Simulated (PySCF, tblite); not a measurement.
# C₂H₉ClGeSi₂: geometry, infrared bands and NMR shifts

Aim: predict the infrared bands and NMR shifts of C₂H₉ClGeSi₂ (`Cl[C@@H]1[CH2][GeH2][SiH2][SiH2]1`).

The runs use tblite 0.8.0 and PySCF 2.14.0, with density-fitted response routines of our own; the level of theory stands in each step. All values are computed, except where a source is named. Atoms count from 0, in the outputs and in this text.

### 1 The molecule as given

15 atoms, charge 0, multiplicity 1; geometry from: force field or distance geometry start.

Bonds of the start (Å): Cl0–C1 1.78, C1–C2 1.49, C2–Ge3 1.95, Ge3–Si4 2.34, Si4–Si5 2.25, Si5–C1 1.88, C1–H6 1.10, C2–H7 1.10, C2–H8 1.12, Ge3–H9 1.54, Ge3–H10 1.52, Si4–H11 1.44, Si4–H12 1.45, Si5–H13 1.47, Si5–H14 1.46.

### 2 Relaxing the molecule with GFN2-xTB

What the job is given:

```
{"job": {"kind": "relax", "xc": "GFN2-xTB", "basis": "xTB"}, "charge": 0, "multiplicity": 1}
Cl    -0.282900    -0.305700    -2.227600
C     -0.864900    -0.926500    -0.666800
C     -1.463000     0.179400     0.123800
Ge    -0.223200     1.676900     0.192000
Si     1.757200     0.443400     0.286500
Si     0.670300    -1.529600     0.241100
H     -1.559500    -1.773300    -0.788200
H     -1.859700    -0.104100     1.109500
H     -2.346700     0.570600    -0.451800
H     -0.385700     2.382500     1.555700
H     -0.289900     2.593500    -1.020400
H      2.498500     0.655400     1.504600
H      2.514400     0.618300    -0.936600
H      1.438600    -2.497500    -0.546700
H      0.392100    -1.975200     1.602900
```

On the command line:

```
$ OMP_NUM_THREADS=1 python probes_run.py task.json out
```

This one command runs all jobs of the session in turn.

The program printed:

```text
step      E/eV     max force
  0    -510.66179    2.437
  1    -510.82072    0.884
  2    -510.92198    0.938
  3    -510.99308    0.714
  4    -511.04383    0.591
  5    -511.07778    0.462
  6    -511.11169    0.520
  7    -511.14057    0.430
  8    -511.16550    0.414
  9    -511.18407    0.403
 10    -511.19659    0.260
 11    -511.20426    0.208
 12    -511.20916    0.181
 13    -511.21273    0.155
 14    -511.21542    0.119
 15    -511.21742    0.121
 16    -511.21880    0.093
 17    -511.21970    0.074
 18    -511.22032    0.058
 19    -511.22080    0.052
 20    -511.22123    0.048
 21    -511.22161    0.063
 22    -511.22194    0.053
 23    -511.22228    0.049
 24    -511.22265    0.055
 25    -511.22302    0.046
 26    -511.22329    0.041
 27    -511.22347    0.032
 28    -511.22366    0.036
 29    -511.22393    0.048
 30    -511.22431    0.058
 31    -511.22475    0.064
 32    -511.22516    0.058
 33    -511.22558    0.056
 34    -511.22609    0.074
 35    -511.22669    0.079
 36    -511.22726    0.062
 37    -511.22770    0.062
 38    -511.22806    0.050
 39    -511.22845    0.065
 40    -511.22887    0.069
 41    -511.22930    0.082
 42    -511.22974    0.070
 43    -511.23020    0.050
 44    -511.23067    0.070
 45    -511.23108    0.054
 46    -511.23136    0.046
 47    -511.23159    0.038
 48    -511.23183    0.058
 49    -511.23211    0.066
 50    -511.23236    0.045
 51    -511.23254    0.032
 52    -511.23269    0.028
 53    -511.23283    0.040
 54    -511.23296    0.035
 55    -511.23304    0.017
 56    -511.23309    0.017
 57    -511.23313    0.017
 58    -511.23318    0.022
 59    -511.23323    0.018
 60    -511.23327    0.015
 61    -511.23330    0.010
 62    -511.23332    0.012
 63    -511.23334    0.013
 64    -511.23337    0.013
 65    -511.23338    0.009
```

Step by step: (not every step is listed)

```
step  energy from step 0 (eV)  largest force (eV/Å)
   0                   0.0000                2.4366
   1                  -0.1589                0.8842
   2                  -0.2602                0.9380
   3                  -0.3313                0.7140
   4                  -0.3820                0.5909
   5                  -0.4160                0.4621
   6                  -0.4499                0.5201
   7                  -0.4788                0.4304
   8                  -0.5037                0.4142
  13                  -0.5509                0.1555
  18                  -0.5585                0.0580
  23                  -0.5605                0.0486
  28                  -0.5619                0.0359
  33                  -0.5638                0.0557
  38                  -0.5663                0.0504
  43                  -0.5684                0.0503
  48                  -0.5700                0.0580
  53                  -0.5710                0.0405
  58                  -0.5714                0.0222
  60                  -0.5715                0.0148
  61                  -0.5715                0.0100
  62                  -0.5715                0.0122
  63                  -0.5716                0.0126
  64                  -0.5716                0.0131
  65                  -0.5716                0.0088
```

Distances of close pairs at the start and the end, largest changes first:

```
   bond  before (Å)  after (Å)  change (Å)
Si4–Si5       2.253      2.327      +0.074
 C2–Ge3       1.945      2.000      +0.054
 C1–Si5       1.883      1.926      +0.043
  C2–H8       1.125      1.093      -0.032
  C1–C2       1.485      1.515      +0.030
 Ge3–H9       1.544      1.517      -0.027
Si4–H11       1.442      1.467      +0.025
Ge3–Si4       2.335      2.357      +0.022
```

The end geometry stands in the next job.

### 3 Infrared spectrum with GFN2-xTB

What the job is given:

```
{"job": {"kind": "ir", "xc": "GFN2-xTB", "basis": "xTB"}, "charge": 0, "multiplicity": 1}
Cl    -0.411284    -0.393561    -2.225486
C     -0.879978    -0.959179    -0.584104
C     -1.473111     0.228983     0.144479
Ge    -0.145404     1.724162     0.148670
Si     1.838438     0.467574     0.346981
Si     0.768346    -1.592983     0.185188
H     -1.621395    -1.745104    -0.741020
H     -1.712376    -0.077446     1.166755
H     -2.413129     0.531426    -0.322936
H     -0.556367     2.647227     1.280658
H     -0.394624     2.584431    -1.065319
H      2.515065     0.703079     1.626673
H      2.811811     0.764684    -0.705396
H      1.262459    -2.624000    -0.728358
H      0.407134    -2.251301     1.451303
```

The program printed:

```text
mode    cm-1     km/mol
  1      65.7      0.64
  2     100.5      1.38
  3     157.8      1.56
  4     211.7      0.67
  5     278.0      2.45
  6     325.2     40.79
  7     346.1      8.58
  8     361.7      6.85
  9     408.1     10.48
 10     430.5      5.92
 11     439.0      6.57
 12     500.8      2.65
 13     519.8    245.05
 14     541.5    177.92
 15     553.4      7.33
 16     582.5     55.04
 17     619.5     64.57
 18     655.6    340.15
 19     696.9    196.19
 20     702.4     66.59
 21     776.6    160.59
 22     796.2    241.67
 23     807.6     13.06
 24     878.2    225.84
 25    1042.1      0.28
 26    1091.3     28.12
 27    1154.3     12.41
 28    1181.4      3.32
 29    1260.7      2.61
 30    1470.6      2.21
 31    1864.2    413.94
 32    1945.7    444.58
 33    2170.4    241.31
 34    2208.1    357.89
 35    2231.4    241.26
 36    2247.4    354.61
 37    2929.0     24.91
 38    2931.2     51.89
 39    2953.1     25.21
```

The strongest bands and the atoms that carry them (share of the mass-weighted mode):

```
cm⁻¹  km/mol                                   atoms
 520   245.1            H12 30 %, H14 21 %, H10 11 %
 656   340.1                       H9 45 %, H14 12 %
 796   241.7  H11 27 %, H12 27 %, H14 14 %, H13 14 %
1864   413.9                       H9 79 %, H10 20 %
1946   444.6                       H10 79 %, H9 20 %
2170   241.3                                H14 94 %
2208   357.9                                H11 94 %
2247   354.6                                H13 92 %
```

### 4 NMR shieldings: PBE0/pcSseg-1

The job, as its differences from that of step 3:

```diff
@@ -1,2 +1,2 @@
-{"job": {"kind": "ir", "xc": "GFN2-xTB", "basis": "xTB"}, "charge": 0, "multiplicity": 1}
+{"job": {"kind": "nmr", "xc": "PBE0", "basis": "pcSseg-1"}, "charge": 0, "multiplicity": 1}
 Cl    -0.411284    -0.393561    -2.225486
```

Level: GIAO PBE0/pcSseg-1 NMR shielding, non-relativistic, gas phase.

The program printed:

```text
coarse grid: 59168 points
cycle   1  E = -3196.7353492509  dE = -2.552e-01  |g| = 8.643e-01  |ddm| = 3.684e+00
cycle   2  E = -3196.7206456211  dE =  1.470e-02  |g| = 8.509e-01  |ddm| = 9.090e-01
cycle   3  E = -3196.7893396212  dE = -6.869e-02  |g| = 8.898e-02  |ddm| = 5.724e-01
cycle   4  E = -3196.7904873805  dE = -1.148e-03  |g| = 2.914e-02  |ddm| = 1.045e-01
cycle   5  E = -3196.7907129828  dE = -2.256e-04  |g| = 6.977e-03  |ddm| = 3.816e-02
cycle   6  E = -3196.7907244922  dE = -1.151e-05  |g| = 1.957e-03  |ddm| = 9.467e-03
cycle   7  E = -3196.7907254775  dE = -9.853e-07  |g| = 5.613e-04  |ddm| = 2.612e-03
final grid: 119400 points
cycle   8  E = -3196.7906884117  dE = -5.243e-08  |g| = 7.357e-04  |ddm| = 3.401e-03
cycle   9  E = -3196.7906882831  dE =  1.286e-07  |g| = 1.037e-03  |ddm| = 1.677e-03
cycle  10  E = -3196.7906885451  dE = -2.620e-07  |g| = 8.793e-05  |ddm| = 9.817e-04
cycle  11  E = -3196.7906885472  dE = -2.115e-09  |g| = 1.545e-05  |ddm| = 1.220e-04
cycle  12  E = -3196.7906885473  dE = -5.912e-11  |g| = 3.928e-06  |ddm| = 2.104e-05
converged SCF energy = -3196.7906885473

GIAO shielding tensors (ppm)
atom      isotropic    diamagn.    paramagn.     s11        s22        s33       span
  0 Cl     785.386    1148.307    -362.921    601.508    762.700    991.950    390.442
  1 C      132.915     251.758    -118.843    106.965    127.178    164.602     57.637
  2 C      161.663     250.211     -88.548    140.951    156.793    187.244     46.293
  3 Ge    1562.838    2756.612   -1193.774   1463.916   1536.825   1687.773    223.857
  4 Si     471.951     879.069    -407.118    457.123    478.197    480.533     23.410
  5 Si     399.936     878.890    -478.954    348.477    393.359    457.973    109.495
  6 H       27.261      30.409      -3.148     22.567     24.992     34.224     11.656
  7 H       30.629      31.243      -0.614     24.884     27.381     39.623     14.740
  8 H       29.456      30.629      -1.173     24.008     27.433     36.926     12.919
  9 H       27.762      29.203      -1.441     20.977     21.730     40.580     19.603
 10 H       27.454      29.472      -2.018     20.071     22.857     39.433     19.362
 11 H       28.366      27.775       0.591     24.100     25.037     35.962     11.863
 12 H       28.171      27.581       0.590     24.140     24.942     35.430     11.290
 13 H       27.480      28.672      -1.192     23.323     25.308     33.808     10.485
 14 H       27.503      28.841      -1.338     23.399     24.416     34.694     11.294
```

Wall time 99 s (1 thread of AMD EPYC, shared host); peak memory 0.8 GiB.

Shifts follow as δ = σ(reference) − σ, with reference shieldings (ppm) from runs at the same level and on the same kind of geometry: ¹H TMS 31.72, ¹³C TMS 186.9, ²⁹Si TMS 349.2, ⁷³Ge GeMe4 1331, ³⁵Cl HCl 950. The references are single molecules in the gas phase.

```
atoms                                                    environment  σ (ppm)  δ (ppm)
   C1                                     sp3 CH bonded to Cl and Si    132.9     54.0
   C2                                           sp3 CH2 bonded to Ge    161.7     25.3
   H6                      hydrogen on an sp3 CH bonded to Cl and Si    27.26     4.46
  H10  hydrogen on a germanium bonded to C, Si, in a 5-membered ring    27.45     4.26
  H13    hydrogen on a silicon bonded to C, Si, in a 5-membered ring    27.48     4.24
  H14    hydrogen on a silicon bonded to C, Si, in a 5-membered ring    27.50     4.21
   H9  hydrogen on a germanium bonded to C, Si, in a 5-membered ring    27.76     3.95
  H12   hydrogen on a silicon bonded to Ge, Si, in a 5-membered ring    28.17     3.55
  H11   hydrogen on a silicon bonded to Ge, Si, in a 5-membered ring    28.37     3.35
   H8                            hydrogen on an sp3 CH2 bonded to Ge    29.46     2.26
   H7                            hydrogen on an sp3 CH2 bonded to Ge    30.63     1.09
  Cl0                                           chlorine bonded to C      785      164
  Ge3           germanium bonded to C, Si, 2 H, in a 5-membered ring     1563     -232
  Si5             silicon bonded to C, Si, 2 H, in a 5-membered ring    399.9    -50.8
  Si4            silicon bonded to Ge, Si, 2 H, in a 5-membered ring    472.0   -122.8
```

The run also stored atomic charges by several schemes (e):

```
atoms  Mulliken    IAO  Hirshfeld  ESP fit
  Cl0     -0.12  -0.11      -0.03    -0.14
   C1     -0.49  -0.33      -0.08    -0.23
   C2     -0.39  -0.49      -0.16    -0.24
  Ge3     -0.02   0.34       0.22     0.16
  Si4      0.20   0.16       0.15     0.11
  Si5      0.40   0.45       0.23     0.26
```

Mayer bond orders: Cl0–C1 0.94, C1–C2 0.99, C2–Ge3 0.90, Ge3–Si4 0.90, Si4–Si5 0.88, Si5–C1 0.82.

Ring of atoms C1, C2, Ge3, Si4, Si5: NICS(0) -4.8, NICS(1) -4.9, NICS(1)zz -5.6 ppm (means of both faces; NICS(1) differs between them: -6.4 and -3.4).


### 5 What came out

```
                                 quantity                                                     value
strongest single infrared mode (GFN2-xTB)                                     1946 cm⁻¹, 445 km/mol
             zero-point energy (GFN2-xTB)                                             57.8 kcal/mol
   ¹³C shifts against TMS (PBE0/pcSseg-1)                                            54.0, 25.3 ppm
    ¹H shifts against TMS (PBE0/pcSseg-1)  4.46, 4.26, 4.24, 4.21, 3.95, 3.55, 3.35, 2.26, 1.09 ppm
  ³⁵Cl shifts against HCl (PBE0/pcSseg-1)                                                   164 ppm
⁷³Ge shifts against GeMe4 (PBE0/pcSseg-1)                                                  -232 ppm
  ²⁹Si shifts against TMS (PBE0/pcSseg-1)                                         -50.8, -122.8 ppm
```

What this shows: Over 65 steps the energy fell by 0.572 eV; of the close pairs, Si4–Si5 changed most, 2.253 to 2.327 Å. All 39 modes are real, so the xTB geometry is a minimum. The strongest single mode, at 1946 cm⁻¹, moves mainly H10. Unscaled tight-binding wavenumbers are off by several per cent, some by more. Its intensities can rank the bands wrongly. C1 (sp3 CH bonded to Cl and Si) lies farthest downfield among carbon, at 54.0 ppm; pulled downfield by the heteroatom. The most deshielded hydrogen is H6 (hydrogen on an sp3 CH bonded to Cl and Si), at 4.46 ppm: its carbon carries Cl, which withdraws density. At PBE0/pcSseg-1: Shielding is most anisotropic at Cl0 (span 390 ppm, paramagnetic term -363 ppm). Spin-orbit coupling is left out, which matters for shieldings and couplings at and beside the heavy atoms.
